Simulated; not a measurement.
**PbTe (Fm-3m): how far a G0W0 gap depends on its settings**

Aim: test how the G0W0 gap of PbTe in the rocksalt structure moves with the number of bands, the screening cutoff and the other choices.

Code: an electronic-structure code. G0W0, plane waves. Spin-unpolarised throughout; all numbers are computed.

2 further runs of the same task are left out: 2 that didn't finish.

## 1. The structure to begin with

The cell was relaxed beforehand with r2SCAN.

Space group Fm-3m (No. 225), cubic; a = 6.536 Å in the conventional setting, 34.90 Å³ an atom. Around Pb lie 6 Te at 3.27 Å; around Te lie 6 Pb at 3.27 Å.

The structure in full:

```
Pb Te
1.0
     0.00000    3.26784    3.26784
     3.26784    0.00000    3.26784
     3.26784    3.26784    0.00000
Pb Te
1 1
Cartesian
  0.0000 0.0000 0.0000
  3.2678 3.2678 3.2678
```

## 2. From PBE, 120 empty bands, 150 eV

Input file input.yaml:

```yaml
crystal:
  lattice:
    - [0.0, 3.267836852, 3.267836852]
    - [3.267836852, 0.0, 3.267836852]
    - [3.267836852, 3.267836852, 0.0]
  atoms:
    - { symbol: Pb, position: [0.0, 0.0, 0.0] }
    - { symbol: Te, position: [0.5, 0.5, 0.5] }
kpoints:
  mp_grid: { grid: [2, 2, 2] }
hamiltonian:
  xc: pbe
scf:
  occupations: { method: fixed }
gw:
  n_empty_bands: 120
  ecut_chi: 150
  qp_bands: [v1, c1]
  qp_kpoints: band_edges
  screening: { model: contour_deformation }
```

On the command line:

```bash
> dft run input.yaml --threads 4 --pin off --max-ram 3686MiB --backend cpu --events-out ev --progress --plain --runs-dir out
```

The program printed:

```text
Warning: RAYON_NUM_THREADS=4 ignored (pool sized by the plan → 4); use --threads N
Engine: dft, aarch64-unknown-linux-gnu
Pseudopotentials: kind: paw
Pseudopotential: Pb, paw, valence charge 14, recommended cutoff 420 eV (normal), Pb.paw
Pseudopotential: Te, paw, valence charge 16, recommended cutoff 420 eV (normal), Te.paw
Functional definition: PBE
  parameter kappa = 0.804
  parameter beta = 0.06672455060314922
  exchange = pbe_x(kappa = kappa, mu = beta*pi^2/3)
  correlation = pbe_c(beta = beta)
Crystal: 2 atoms, lattice volume = 69.793 Å³
Basis set: ecut = 420 eV, 1363 PW (Γ)
Bands: 19, of which v1, the nominal top of the filled ones, is band 15 counted from 1 (14 counted from 0)
Symmetry: 48 space group operations
Space group: Fm-3m (ITA 225), of the structure as read, at distance tolerance 4.1e-5 Å
k-points: 3 of 8
Non-local potential: Pb, projectors of the file, l = 0: 2, l = 1: 2, l = 2: 2, l = 3: 2
Non-local potential: Te, projectors of the file, l = 0: 2, l = 1: 2, l = 2: 2, l = 3: 2
PAW form: soft (Blöchl's): semilocal exchange-correlation on the pseudo side does not see the compensation charge
PAW one-centre angular grid: Pb, 590 points (default); XC on 64 Gauss nodes
PAW one-centre angular grid: Te, 590 points (default); XC on 64 Gauss nodes
Initial density: superposition of atomic densities (neutral atoms: chi_scale 0, normalization atom), corrected by the library's trained network
Initial wavefunctions: pseudopotential atomic-orbital guess
Functional: x = pbe(κ = 0.804, μ = 0.2195149727645171), c = pbe(β = 0.06672455060314922)
SCF iter   1: F=—  HF=-18885.714338 eV  |F-HF|=—  |Δ(HF+E_count)|=         —  Δρ=1.33e-2  dr2=3.07e-1  ethr=1.77e-3  ⟨swp⟩=4.7  Hψ=237  notcnv=0  defer=4
preconditioner: auto → none  [insulator: Δε(μ)=0.797 eV  Ē_g=14.608 eV  n_scr=14 (ndim 8)  ℏωp=19.9 eV  f_vac=0.017  ε∞_Penn≈2.9]
SCF iter   2: F=—  HF=-18885.619781 eV  |F-HF|=—  |Δ(HF+E_count)|=   9.46e-2  Δρ=3.97e-3  dr2=1.01e-2  ethr=1.02e-3  ⟨swp⟩=3.0  Hψ=110  notcnv=0  defer=3
SCF iter   3: F=—  HF=-18885.616337 eV  |F-HF|=—  |Δ(HF+E_count)|=   3.44e-3  Δρ=2.04e-3  dr2=2.08e-3  ethr=3.37e-5  ⟨swp⟩=3.0  Hψ=120  notcnv=0  defer=3
SCF iter   4: F=—  HF=-18885.616826 eV  |F-HF|=—  |Δ(HF+E_count)|=   4.89e-4  Δρ=7.19e-4  dr2=2.95e-4  ethr=6.93e-6  ⟨swp⟩=2.3  Hψ=76  notcnv=0  defer=3
SCF iter   5: F=—  HF=-18885.616898 eV  |F-HF|=—  |Δ(HF+E_count)|=   7.19e-5  Δρ=1.49e-4  dr2=1.14e-5  ethr=9.82e-7  ⟨swp⟩=3.0  Hψ=96  notcnv=0  defer=2
SCF iter   6: F=—  HF=-18885.616901 eV  |F-HF|=—  |Δ(HF+E_count)|=   2.89e-6  Δρ=1.60e-5  dr2=1.22e-7  ethr=3.80e-8  ⟨swp⟩=2.7  Hψ=87  notcnv=0
SCF iter   7: F=-18885.616901 eV  HF=-18885.616901 eV  |F-HF|=1.81e-9  |Δ(HF+E_count)|=   1.22e-7  Δρ=1.61e-6  dr2=1.18e-9  ethr=3.33e-10  ⟨swp⟩=5.7  Hψ=234  notcnv=0
SCF 1 converged in 7 iterations: F = -18885.616901 eV  dr2 = 1.18e-9
NSCF: frozen V_eff on 3 k-points
G₀W₀ screening: q 1/3
G₀W₀ screening: q 2/3
G₀W₀ screening: q 3/3
G₀W₀ self-energy: k 1/3
G₀W₀ self-energy: k 2/3
G₀W₀ self-energy: k 3/3
NSCF: frozen V_eff on 1 k-points
NSCF: frozen V_eff on 1 k-points
SCF converged after 7 iterations
Free energy (F): -18885.616901 eV
Harris-Foulkes:  -18885.616901 eV  (|F-HF|=1.81e-9)
Internal energy: -18885.616901 eV  (E = F + TS)
E sigma→0 (E₀):  -18885.616901 eV
Fermi energy:    8.367762 eV
--- Per-component energies (eV) ---
  E_band       = -320.515370
  E_kinetic    = 470.123299
  E_local      = -2444.435464  (includes V_loc(G=0)·N_el)
  E_nonlocal   = 40.466602
  E_hartree    = 1280.836180
  E_xc         = -346.560555
  E_vxc        = -238.239865  (∫ρ·V_xc dr)
  E_paw        = -15065.287326  (= ΣΔE_a)
  E_vpaw       = -710.101826  (= ΣTr[D̂ρ^β])
  E_aug_tail   = -0.000145  (compensation charges beyond the density's cutoff)
  E_ewald      = -2820.759493
  E_smearing   = -0.000000  (= −TS)
  E_closure    = -0.000000  (closes the sum)
  Σ components = -18885.616901   (vs F -18885.616901, Δ=0.00e0)
--- Band table (eV) ---
  k-point 0: bands = ["-27.0476", "-27.0476", "-27.0397", "-27.0397", "-27.0397", "-8.8136", "-8.8136", "-8.8136", "-8.8095", "-8.8095", "-3.3281", "2.5602", "7.2173", "7.2173", "7.2173", "12.1974", "12.1974", "12.1974", "14.1559"]
  k-point 1: bands = ["-27.0474", "-27.0474", "-27.0395", "-27.0393", "-27.0393", "-8.8234", "-8.8234", "-8.8113", "-8.7977", "-8.7977", "-1.7648", "-0.3788", "7.7343", "7.7343", "8.3678", "9.0186", "9.4529", "9.4529", "16.7032"]
  k-point 2: bands = ["-27.0478", "-27.0472", "-27.0399", "-27.0389", "-27.0389", "-8.8541", "-8.8215", "-8.8003", "-8.7923", "-8.7923", "-1.6176", "0.8300", "4.0859", "5.7579", "5.7579", "11.6936", "13.6086", "13.6086", "14.8972"]
--- G₀W₀: contour deformation, 7 samples at zero and on the imaginary axis and 1 off it, 8 q-points, 120 empty bands' worth ---
  eigenvalues of the whole cell's RPA ε∞ on this k-mesh (on a slab, of 1 + 4πα/V) = 302.2148, 302.2148, 302.2148; static W/v taken at q = 0 is 0.003309
  bands read: the sum over 135 bands ends inside a degenerate multiplet in 2 slots, whose members it reads at an even weight; the widest, k=0: bands 135 to 137 (counted from 1) at 1/3 each
  gw.qp_kpoints: band_edges: 3 of 3 stored k-points solved, in 1 pass; an edge of the gap read off the rows below is read off those points alone
    ik  band        ε_KS         Σx   Σc(E_QP)       V_xc       Z   E_QP_lin       E_QP  E_QP is
     0    15      7.2173   -15.6992     2.2703   -13.0667  0.7778     6.8535     6.8551  root
     0    16     12.1974    -8.0489    -4.7698   -12.8052  0.8502    12.1839    12.1838  root
     1    15      8.3678   -16.0383     1.5782   -14.1106  0.7957     8.0178     8.0182  root
     1    16      9.0186    -7.1477    -4.1211   -11.2322  0.8063     8.9820     8.9820  root
     2    15      5.7579   -14.7512     2.4626   -11.8701  0.7616     5.3361     5.3394  root
     2    16     11.6936    -4.4988    -4.3153    -8.4329  0.8081    11.3139    11.3123  root
```

It took 3.6 s on 4 threads of Arm Neoverse N1, shared host; peak memory 0.45 GiB.

On its 2×2×2 mesh the gap goes from 0.65 eV (PBE) to 0.96 eV, a shift of +0.31 eV, with 120 empty bands and a screening cutoff of 150 eV. The renormalisation factors Z of the two edge bands lie between 0.76 and 0.85.

## 3. From LDA, 15 empty bands, 60 eV

input.yaml: that of step 2 with these lines changed.

```diff
@@ -11,3 +11,3 @@
 hamiltonian:
-  xc: pbe
+  xc: lda
 scf:
@@ -15,4 +15,4 @@
 gw:
-  n_empty_bands: 120
-  ecut_chi: 150
+  n_empty_bands: 15
+  ecut_chi: 60
   qp_bands: [v1, c1]
```

On the command line:

```bash
> dft run input.yaml --threads 4 --pin off --max-ram 3686MiB --backend cpu --events-out ev --progress --plain --runs-dir out
```

The program printed:

```text
Warning: RAYON_NUM_THREADS=4 ignored (pool sized by the plan → 4); use --threads N
[... 4 set-up lines as earlier in the session ...]
Functional definition: SPW92
  exchange = slater_x
  correlation = pw_c
Crystal: 2 atoms, lattice volume = 69.793 Å³
Basis set: ecut = 420 eV, 1363 PW (Γ)
Bands: 19, of which v1, the nominal top of the filled ones, is band 15 counted from 1 (14 counted from 0)
[... 2 set-up lines as earlier in the session ...]
k-points: 3 of 8
[... 3 set-up lines as earlier in the session ...]
PAW frozen core: Pb, regenerated for the run's functional, and the local potential with it (the file was generated under x = pbe(κ = 0.804, μ = 0.2195149727645171), c = pbe(β = 0.06672455060314922))
PAW frozen core: Te, regenerated for the run's functional, and the local potential with it (the file was generated under x = pbe(κ = 0.804, μ = 0.2195149727645171), c = pbe(β = 0.06672455060314922))
[... 4 set-up lines as earlier in the session ...]
Functional: x = slater, c = lda
SCF iter   1: F=—  HF=-18428.696961 eV  |F-HF|=—  |Δ(HF+E_count)|=         —  Δρ=1.41e-2  dr2=3.11e-1  ethr=1.77e-3  ⟨swp⟩=4.7  Hψ=239  notcnv=0  defer=4
preconditioner: auto → none  [insulator: Δε(μ)=0.699 eV  Ē_g=14.471 eV  n_scr=14 (ndim 8)  ℏωp=19.9 eV  f_vac=0.017  ε∞_Penn≈2.9]
SCF iter   2: F=—  HF=-18428.594349 eV  |F-HF|=—  |Δ(HF+E_count)|=   1.03e-1  Δρ=3.67e-3  dr2=1.05e-2  ethr=1.04e-3  ⟨swp⟩=3.0  Hψ=108  notcnv=0  defer=3
SCF iter   3: F=—  HF=-18428.588505 eV  |F-HF|=—  |Δ(HF+E_count)|=   5.84e-3  Δρ=1.80e-3  dr2=1.47e-3  ethr=3.52e-5  ⟨swp⟩=3.0  Hψ=120  notcnv=0  defer=3
SCF iter   4: F=—  HF=-18428.588306 eV  |F-HF|=—  |Δ(HF+E_count)|=   1.99e-4  Δρ=4.88e-4  dr2=9.83e-5  ethr=4.91e-6  ⟨swp⟩=2.7  Hψ=99  notcnv=0  defer=3
SCF iter   5: F=—  HF=-18428.588305 eV  |F-HF|=—  |Δ(HF+E_count)|=   9.17e-7  Δρ=7.64e-5  dr2=2.28e-6  ethr=3.28e-7  ⟨swp⟩=2.0  Hψ=92  notcnv=0  defer=1
SCF iter   6: F=-18428.588305 eV  HF=-18428.588305 eV  |F-HF|=6.73e-10  |Δ(HF+E_count)|=   1.39e-7  Δρ=6.60e-6  dr2=1.96e-8  ethr=3.33e-10  ⟨swp⟩=4.3  Hψ=294  notcnv=0
SCF 1 converged in 6 iterations: F = -18428.588305 eV  dr2 = 1.96e-8
NSCF: frozen V_eff on 3 k-points
G₀W₀ screening: q 1/3
G₀W₀ screening: q 2/3
G₀W₀ screening: q 3/3
G₀W₀ self-energy: k 1/3
G₀W₀ self-energy: k 2/3
G₀W₀ self-energy: k 3/3
NSCF: frozen V_eff on 1 k-points
NSCF: frozen V_eff on 1 k-points
SCF converged after 6 iterations
Free energy (F): -18428.588305 eV
Harris-Foulkes:  -18428.588305 eV  (|F-HF|=6.73e-10)
Internal energy: -18428.588305 eV  (E = F + TS)
E sigma→0 (E₀):  -18428.588305 eV
Fermi energy:    8.013416 eV
--- Per-component energies (eV) ---
  E_band       = -329.197751
  E_kinetic    = 471.481767
  E_local      = -2455.275141  (includes V_loc(G=0)·N_el)
  E_nonlocal   = 50.116580
  E_hartree    = 1279.485125
  E_xc         = -344.080299
  E_vxc        = -239.611832  (∫ρ·V_xc dr)
  E_paw        = -14610.157634  (= ΣΔE_a)
  E_vpaw       = -714.885007  (= ΣTr[D̂ρ^β])
  E_aug_tail   = -0.000157  (compensation charges beyond the density's cutoff)
  E_ewald      = -2820.759493
  E_core_change = 0.600948  (= ΣΔE_core)
  E_smearing   = -0.000000  (= −TS)
  E_closure    = -0.000000  (closes the sum)
  Σ components = -18428.588305   (vs F -18428.588305, Δ=0.00e0)
--- Band table (eV) ---
  k-point 0: bands = ["-27.3022", "-27.3022", "-27.2935", "-27.2935", "-27.2935", "-9.0552", "-9.0552", "-9.0551", "-9.0551", "-9.0551", "-3.7343", "2.0636", "6.8931", "6.8931", "6.8931", "11.7460", "11.7460", "11.7460", "13.8009"]
  k-point 1: bands = ["-27.3020", "-27.3020", "-27.2932", "-27.2931", "-27.2931", "-9.0687", "-9.0687", "-9.0529", "-9.0395", "-9.0395", "-2.1593", "-0.8337", "7.4413", "7.4413", "8.0134", "8.5235", "9.0130", "9.0130", "16.2210"]
  k-point 2: bands = ["-27.3025", "-27.3018", "-27.2937", "-27.2927", "-27.2927", "-9.1013", "-9.0634", "-9.0457", "-9.0331", "-9.0331", "-2.0218", "0.3568", "3.7190", "5.4127", "5.4127", "11.2872", "13.1633", "13.1633", "14.4373"]
--- G₀W₀: contour deformation, 7 samples at zero and on the imaginary axis and 1 off it, 8 q-points, 15 empty bands' worth ---
  eigenvalues of the whole cell's RPA ε∞ on this k-mesh (on a slab, of 1 + 4πα/V) = 418.5166, 418.5166, 418.5166; static W/v taken at q = 0 is 0.002389
  bands read: the sum over 30 bands ends inside a degenerate multiplet in 1 slot, whose members it reads at an even weight; the widest, k=0: bands 29 to 31 (counted from 1) at 2/3 each
  gw.qp_kpoints: band_edges: 3 of 3 stored k-points solved, in 1 pass; an edge of the gap read off the rows below is read off those points alone
    ik  band        ε_KS         Σx   Σc(E_QP)       V_xc       Z   E_QP_lin       E_QP  E_QP is
     0    15      6.8931   -15.6970     2.9420   -13.4122  0.7832     7.5464     7.5502  root
     0    16     11.7460    -8.1545    -4.0767   -13.3244  0.7631    12.8783    12.8392  root
     1    15      8.0134   -16.0157     2.3771   -14.4312  0.7994     8.8216     8.8059  root
     1    16      8.5235    -7.2110    -3.4795   -11.7558  0.8078     9.5888     9.5889  root
     2    15      5.4127   -14.7347     3.0141   -12.2178  0.7628     5.9057     5.9099  root
     2    16     11.2872    -4.4934    -3.8117    -8.8167  0.8137    11.8043    11.7989  root
```

Run time: 1.4 s. Hardware: 4 threads of Arm Neoverse N1, shared host; peak memory 0.37 GiB.

On its 2×2×2 mesh the gap goes from 0.51 eV (LDA) to 0.78 eV, a shift of +0.27 eV, with 15 empty bands and a screening cutoff of 60 eV. The renormalisation factors Z of the two edge bands lie between 0.76 and 0.81.

## 4. From PBE, 60 empty bands, 80 eV

input.yaml: that of step 3 with these lines changed.

```diff
@@ -11,3 +11,3 @@
 hamiltonian:
-  xc: lda
+  xc: pbe
 scf:
@@ -15,4 +15,4 @@
 gw:
-  n_empty_bands: 15
-  ecut_chi: 60
+  n_empty_bands: 60
+  ecut_chi: 80
   qp_bands: [v1, c1]
```

On the command line:

```bash
> dft run input.yaml --threads 4 --pin off --max-ram 3686MiB --backend cpu --events-out ev --progress --plain --runs-dir out
```

The program printed:

```text
Warning: RAYON_NUM_THREADS=4 ignored (pool sized by the plan → 4); use --threads N
[... 9 set-up lines as earlier in the session ...]
Crystal: 2 atoms, lattice volume = 69.793 Å³
Basis set: ecut = 420 eV, 1363 PW (Γ)
Bands: 19, of which v1, the nominal top of the filled ones, is band 15 counted from 1 (14 counted from 0)
[... 2 set-up lines as earlier in the session ...]
k-points: 3 of 8
[... 8 set-up lines as earlier in the session ...]
SCF iter   1: F=—  HF=-18885.714338 eV  |F-HF|=—  |Δ(HF+E_count)|=         —  Δρ=1.33e-2  dr2=3.07e-1  ethr=1.77e-3  ⟨swp⟩=4.7  Hψ=237  notcnv=0  defer=4
preconditioner: auto → none  [insulator: Δε(μ)=0.797 eV  Ē_g=14.608 eV  n_scr=14 (ndim 8)  ℏωp=19.9 eV  f_vac=0.017  ε∞_Penn≈2.9]
SCF iter   2: F=—  HF=-18885.619781 eV  |F-HF|=—  |Δ(HF+E_count)|=   9.46e-2  Δρ=3.97e-3  dr2=1.01e-2  ethr=1.02e-3  ⟨swp⟩=3.0  Hψ=110  notcnv=0  defer=3
SCF iter   3: F=—  HF=-18885.616337 eV  |F-HF|=—  |Δ(HF+E_count)|=   3.44e-3  Δρ=2.04e-3  dr2=2.08e-3  ethr=3.37e-5  ⟨swp⟩=3.0  Hψ=120  notcnv=0  defer=3
SCF iter   4: F=—  HF=-18885.616826 eV  |F-HF|=—  |Δ(HF+E_count)|=   4.89e-4  Δρ=7.19e-4  dr2=2.95e-4  ethr=6.93e-6  ⟨swp⟩=2.3  Hψ=76  notcnv=0  defer=3
SCF iter   5: F=—  HF=-18885.616898 eV  |F-HF|=—  |Δ(HF+E_count)|=   7.19e-5  Δρ=1.49e-4  dr2=1.14e-5  ethr=9.82e-7  ⟨swp⟩=3.0  Hψ=96  notcnv=0  defer=2
SCF iter   6: F=—  HF=-18885.616901 eV  |F-HF|=—  |Δ(HF+E_count)|=   2.89e-6  Δρ=1.60e-5  dr2=1.22e-7  ethr=3.80e-8  ⟨swp⟩=2.7  Hψ=87  notcnv=0
SCF iter   7: F=-18885.616901 eV  HF=-18885.616901 eV  |F-HF|=1.81e-9  |Δ(HF+E_count)|=   1.22e-7  Δρ=1.61e-6  dr2=1.18e-9  ethr=3.33e-10  ⟨swp⟩=5.7  Hψ=234  notcnv=0
SCF 1 converged in 7 iterations: F = -18885.616901 eV  dr2 = 1.18e-9
NSCF: frozen V_eff on 3 k-points
G₀W₀ screening: q 1/3
G₀W₀ screening: q 2/3
G₀W₀ screening: q 3/3
G₀W₀ self-energy: k 1/3
G₀W₀ self-energy: k 2/3
G₀W₀ self-energy: k 3/3
NSCF: frozen V_eff on 1 k-points
NSCF: frozen V_eff on 1 k-points
SCF converged after 7 iterations
Free energy (F): -18885.616901 eV
Harris-Foulkes:  -18885.616901 eV  (|F-HF|=1.81e-9)
Internal energy: -18885.616901 eV  (E = F + TS)
E sigma→0 (E₀):  -18885.616901 eV
Fermi energy:    8.367762 eV
--- Per-component energies (eV) ---
  E_band       = -320.515370
  E_kinetic    = 470.123299
  E_local      = -2444.435464  (includes V_loc(G=0)·N_el)
  E_nonlocal   = 40.466602
  E_hartree    = 1280.836180
  E_xc         = -346.560555
  E_vxc        = -238.239865  (∫ρ·V_xc dr)
  E_paw        = -15065.287326  (= ΣΔE_a)
  E_vpaw       = -710.101826  (= ΣTr[D̂ρ^β])
  E_aug_tail   = -0.000145  (compensation charges beyond the density's cutoff)
  E_ewald      = -2820.759493
  E_smearing   = -0.000000  (= −TS)
  E_closure    = -0.000000  (closes the sum)
  Σ components = -18885.616901   (vs F -18885.616901, Δ=0.00e0)
--- Band table (eV) ---
  k-point 0: bands = ["-27.0476", "-27.0476", "-27.0397", "-27.0397", "-27.0397", "-8.8136", "-8.8136", "-8.8136", "-8.8095", "-8.8095", "-3.3281", "2.5602", "7.2173", "7.2173", "7.2173", "12.1974", "12.1974", "12.1974", "14.1559"]
  k-point 1: bands = ["-27.0474", "-27.0474", "-27.0395", "-27.0393", "-27.0393", "-8.8234", "-8.8234", "-8.8113", "-8.7977", "-8.7977", "-1.7648", "-0.3788", "7.7343", "7.7343", "8.3678", "9.0186", "9.4529", "9.4529", "16.7032"]
  k-point 2: bands = ["-27.0478", "-27.0472", "-27.0399", "-27.0389", "-27.0389", "-8.8541", "-8.8215", "-8.8003", "-8.7923", "-8.7923", "-1.6176", "0.8300", "4.0859", "5.7579", "5.7579", "11.6936", "13.6086", "13.6086", "14.8972"]
--- G₀W₀: contour deformation, 7 samples at zero and on the imaginary axis and 1 off it, 8 q-points, 60 empty bands' worth ---
  eigenvalues of the whole cell's RPA ε∞ on this k-mesh (on a slab, of 1 + 4πα/V) = 301.3240, 301.3240, 301.3240; static W/v taken at q = 0 is 0.003319
  gw.qp_kpoints: band_edges: 3 of 3 stored k-points solved, in 1 pass; an edge of the gap read off the rows below is read off those points alone
    ik  band        ε_KS         Σx   Σc(E_QP)       V_xc       Z   E_QP_lin       E_QP  E_QP is
     0    15      7.2173   -15.6992     2.5111   -13.0667  0.7791     7.0957     7.0959  root
     0    16     12.1974    -8.0489    -4.5332   -12.8052  0.8056    12.4375    12.4204  root
     1    15      8.3678   -16.0383     1.8542   -14.1106  0.7971     8.2942     8.2942  root
     1    16      9.0186    -7.1477    -3.9145   -11.2322  0.8073     9.1887     9.1886  root
     2    15      5.7579   -14.7512     2.6643   -11.8701  0.7626     5.5403     5.5411  root
     2    16     11.6936    -4.4988    -4.1755    -8.4329  0.8090    11.4528    11.4521  root
```

Wall time 1.9 s (4 threads of Arm Neoverse N1, shared host); peak memory 0.39 GiB.

On its 2×2×2 mesh the gap goes from 0.65 eV (PBE) to 0.89 eV, a shift of +0.24 eV, with 60 empty bands and a screening cutoff of 80 eV. The renormalisation factors Z of the two edge bands lie between 0.76 and 0.81.

## 5. Results

| start | potentials | frequencies | empty bands | cutoff (eV) | mesh | Kohn-Sham gap (eV) | G0W0 gap (eV) |
| --- | --- | --- | --- | --- | --- | --- | --- |
| PBE | PAW | full | 120 | 150 | 2×2×2 | 0.65 | 0.96 |
| LDA | PAW | full | 15 | 60 | 2×2×2 | 0.51 | 0.78 |
| PBE | PAW | full | 60 | 80 | 2×2×2 | 0.65 | 0.89 |

Gaps are those on each run's own mesh.

Over the runs in the table the G0W0 gap on the mesh spans 0.78 to 0.96 eV, and the shift from the starting levels +0.24 to +0.31 eV; where more than one setting differs between two runs, no single one explains their difference. The G0W0 figures hold for the stated bands, cutoff and mesh and aren't extrapolated. Spin-orbit coupling is left out.
